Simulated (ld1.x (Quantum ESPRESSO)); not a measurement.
# An ultrasoft potential for Cd, from input to tests

Do these settings give a usable potential? It is generated, then checked for transferability, scattering, ghosts and hardness.

Method: ld1.x (Quantum ESPRESSO) 7.5, PBE, scalar-relativistic.

### Step 1. The design

The settings as typed:

| Property | Result |
| --- | --- |
| element | cadmium (Cd, Z = 48) |
| type | ultrasoft |
| frozen core | [Kr] |
| valence charge | 12 |
| reference configuration | 4d10 5s1 5p0 (charge +1) |
| partial waves | 5s (bound): rcut 2.05, rcutus 2.35 bohr; 5s channel at -0.15 Ry: rcut 2.05, rcutus 2.35 bohr; 5p (bound, empty): rcut 2.05, rcutus 2.75 bohr; 5p channel at 2.85 Ry: rcut 2.05, rcutus 2.75 bohr; 4d (bound): rcut 0.85, rcutus 1.10 bohr; 4d channel at -0.65 Ry: rcut 0.85, rcutus 1.10 bohr |
| local potential | all-electron potential smoothed inside 2.55 bohr (lloc = -2) |
| core correction | not asked for |
| augmentation charge | built from norm-conserving waves at rcut, not smoothed further |

### Step 2. Generating the potential

File Cd.in:

```
 &input
   title='Cd', zed=48., rel=1, dft='PBE', iswitch=3,
   config='[Kr] 4d10 5s1 5p0',
   nld=3, rlderiv=3.00, eminld=-4.0, emaxld=5.0, deld=0.02
 /
 &inputp
   pseudotype=3, tm=.true., lloc=-2, rcloc=2.55,
   nlcc=.false.,
   file_pseudopw='Cd.UPF', file_wfcaegen='ae.wfc', file_wfcncgen='nc.wfc', file_beta='beta', file_chi='chi', file_wfcusgen='us.wfc'
 /
6
5S  1  0   1.00   0.00  2.05  2.35  0.0
5S  1  0   0.00  -0.15  2.05  2.35  0.0
5P  2  1   0.00   0.00  2.05  2.75  0.0
5P  2  1   0.00   2.85  2.05  2.75  0.0
4D  3  2  10.00   0.00  0.85  1.10  0.0
4D  3  2   0.00  -0.65  0.85  1.10  0.0
 &test
   configts(1)='4d10 5s1 5p0'
 /
```

Started as:

```bash
ld1.x < Cd.in > Cd.out
```

What the program wrote to Cd.out (without the banner and most projector matrices):

```text
     Program LD1 v.7.5
     --------------------------- All-electron run ----------------------------

     Cd
     scalar relativistic calculation

     atomic number is 48.00
     dft =PBE   lsd =0 sic =0 latt =0  beta=0.20 tr2=1.0E-14
     Exchange-correlation= PBE
                           (   1   4   3   4   0   0   0)
     mesh =1239 r(mesh) =  99.86297 a.u. xmin = -7.00 dx = 0.01250
     1 Ry =  13.60569312 eV, c = 137.03599908

     n l     nl                  e(Ry)          e(Ha)          e(eV)
     1 0     1S 1( 2.00)     -1950.2585      -975.1292    -26534.6180
     2 0     2S 1( 2.00)      -290.0848      -145.0424     -3946.8042
     2 1     2P 1( 6.00)      -260.3516      -130.1758     -3542.2635
     3 0     3S 1( 2.00)       -54.5908       -27.2954      -742.7459
     3 1     3P 1( 6.00)       -44.8376       -22.4188      -610.0466
     4 0     4S 1( 2.00)        -8.4343        -4.2171      -114.7540
     4 1     4P 1( 6.00)        -5.5727        -2.7863       -75.8198
     3 2     3D 1(10.00)       -29.5763       -14.7882      -402.4063
     4 2     4D 1(10.00)        -1.5075        -0.7537       -20.5100
     5 0     5S 1( 1.00)        -0.9597        -0.4799       -13.0579
     5 1     5P 1( 0.00)        -0.5420        -0.2710        -7.3746

     final scf error:  2.3E-15 reached in  28 iterations

     Etot =  -11188.632128 Ry,   -5594.316064 Ha, -152229.095197 eV

     Ekin =   11642.799731 Ry,    5821.399866 Ha,  158408.360233 eV
     Encl =  -27022.639846 Ry,  -13511.319923 Ha, -367661.745121 eV
     Eh   =    4499.395803 Ry,    2249.697901 Ha,   61217.398530 eV
     Exc  =    -308.187815 Ry,    -154.093908 Ha,   -4193.108839 eV

     normalization and overlap integrals

     s(1S/1S) =  1.000000  <r> =   0.0304  <r2> =    0.0012  r(max) =   0.0196
     s(2S/2S) =  1.000000  <r> =   0.1317  <r2> =    0.0204  r(max) =   0.1112
     s(2P/2P) =  1.000000  <r> =   0.1149  <r2> =    0.0161  r(max) =   0.0888
     s(3S/3S) =  1.000000  <r> =   0.3583  <r2> =    0.1468  r(max) =   0.3259
     s(3P/3P) =  1.000000  <r> =   0.3571  <r2> =    0.1480  r(max) =   0.3178
     s(4S/4S) =  1.000000  <r> =   0.8794  <r2> =    0.8761  r(max) =   0.7916
     s(4P/4P) =  1.000000  <r> =   0.9603  <r2> =    1.0567  r(max) =   0.8427
     s(3D/3D) =  1.000000  <r> =   0.3347  <r2> =    0.1333  r(max) =   0.2668
     s(4D/4D) =  1.000000  <r> =   1.2720  <r2> =    1.9586  r(max) =   0.9790
     s(5S/5S) =  1.000000  <r> =   2.6503  <r2> =    8.0032  r(max) =   2.2340
     s(5P/5P) =  1.000000  <r> =   3.4559  <r2> =   13.7146  r(max) =   2.8329

     ------------------------ End of All-electron run ------------------------

     --------------------- Generating US pseudopotential ---------------------

      Generating local potential from pseudized AE potential:
      Matching radius rcloc =   2.5500
      Enforcing V''(0)=0 (lloc=-2)

      Local pseudo, rcloc= 2.531 Estimated cut-off energy=     4.89 Ry

      Wfc   5S  rcut= 2.073  Using Troullier-Martins method
      Wfc-us  5S rcutus= 2.349  Estimated cut-off energy=     8.20 Ry

      Wfc   5S  rcut= 2.073  Using Troullier-Martins method
      Wfc-us  5S rcutus= 2.349  Estimated cut-off energy=     9.61 Ry

      Wfc   5P  rcut= 2.073  Using Troullier-Martins method
      Wfc-us  5P rcutus= 2.729  Estimated cut-off energy=     9.97 Ry

      Wfc   5P  rcut= 2.073  Using Troullier-Martins method
      Wfc-us  5P rcutus= 2.729  Estimated cut-off energy=    19.64 Ry

      Wfc   4D  rcut= 0.843  Using Troullier-Martins method
      Wfc-us  4D rcutus= 1.109  Estimated cut-off energy=    91.45 Ry

      Wfc   4D  rcut= 0.843  Using Troullier-Martins method
      Wfc-us  4D rcutus= 1.109  Estimated cut-off energy=    93.36 Ry

     ------------------- End of pseudopotential generation -------------------

     [... the all-electron block is printed once more ...]


     Computing logarithmic derivative in   2.99687
     Message from routine run_pseudo:
     Warning: convergence not achieved
     Computing logarithmic derivative in   2.99687
     Computing the partial wave expansion
     R is outside the sphere for l=    0 j= 0.00
     R is outside the sphere for l=    0 j= 0.00
     R is outside the sphere for l=    1 j= 0.00
     R is outside the sphere for l=    1 j= 0.00
     R is outside the sphere for l=    2 j= 0.00
     R is outside the sphere for l=    2 j= 0.00

     ---------------------- Testing the pseudopotential ----------------------

     Cd
     scalar relativistic calculation

     atomic number is 48.00   valence charge is 12.00
     dft =PBE   lsd =0 sic =0 latt =0  beta=0.20 tr2=1.0E-14
     mesh =1239 r(mesh) =  99.86297 xmin = -7.00 dx = 0.01250

     n l     nl             e AE (Ry)        e PS (Ry)    De AE-PS (Ry)
     3 2     4D   1(10.00)       -1.50745       -1.50746        0.00000
     1 0     5S   1( 1.00)       -0.95974       -0.95974        0.00000
     2 1     5P   1( 0.00)       -0.54202       -0.54202        0.00000

     eps = 5.2E-14  iter =201

     Etot =  -11188.632128 Ry,   -5594.316064 Ha, -152229.095197 eV
     Etotps =   -92.057050 Ry,     -46.028525 Ha,   -1252.499973 eV

     Ekin =      82.577779 Ry,      41.288889 Ha,    1123.527919 eV
     Encl =    -171.904087 Ry,     -85.952044 Ha,   -2338.874255 eV
     Ehrt =      79.805285 Ry,      39.902642 Ha,    1085.806215 eV
     Ecxc =     -12.670022 Ry,      -6.335011 Ha,    -172.384430 eV
     Epseu=     -69.866005 Ry,     -34.933002 Ha,    -950.575423 eV

     ---------------------- End of pseudopotential test ----------------------
```

Wall time 2.9 s (1 thread of Neoverse-V1, shared host). This counts the later configuration tests of the new file too.

Partial waves on a coarse radial grid (AE all-electron, PS pseudo):

| r (bohr) | 5p AE | 5p PS |
| --- | --- | --- |
| 0.138 | 0.0061 | 0.0044 |
| 0.275 | 0.1471 | 0.0175 |
| 0.413 | 0.0083 | 0.0387 |
| 0.550 | -0.1570 | 0.0671 |
| 0.688 | -0.2368 | 0.1019 |
| 0.825 | -0.2281 | 0.1413 |
| 0.963 | -0.1611 | 0.1846 |
| 1.100 | -0.0662 | 0.2296 |
| 1.238 | 0.0382 | 0.2757 |
| 1.375 | 0.1389 | 0.3209 |
| 1.513 | 0.2316 | 0.3648 |
| 1.650 | 0.3125 | 0.4057 |
| 1.788 | 0.3819 | 0.4437 |
| 1.925 | 0.4391 | 0.4776 |
| 2.062 | 0.4854 | 0.5074 |
| 2.200 | 0.5220 | 0.5329 |
| 2.338 | 0.5494 | 0.5539 |
| 2.475 | 0.5687 | 0.5699 |
| 2.613 | 0.5811 | 0.5812 |
| 2.750 | 0.5874 | 0.5874 |
| 2.888 | 0.5884 | 0.5884 |
| 3.025 | 0.5850 | 0.5850 |
| 3.162 | 0.5779 | 0.5779 |
| 3.300 | 0.5676 | 0.5676 |
| 3.438 | 0.5548 | 0.5548 |
| 3.575 | 0.5399 | 0.5399 |

(Part 1 of 2 ends here.)
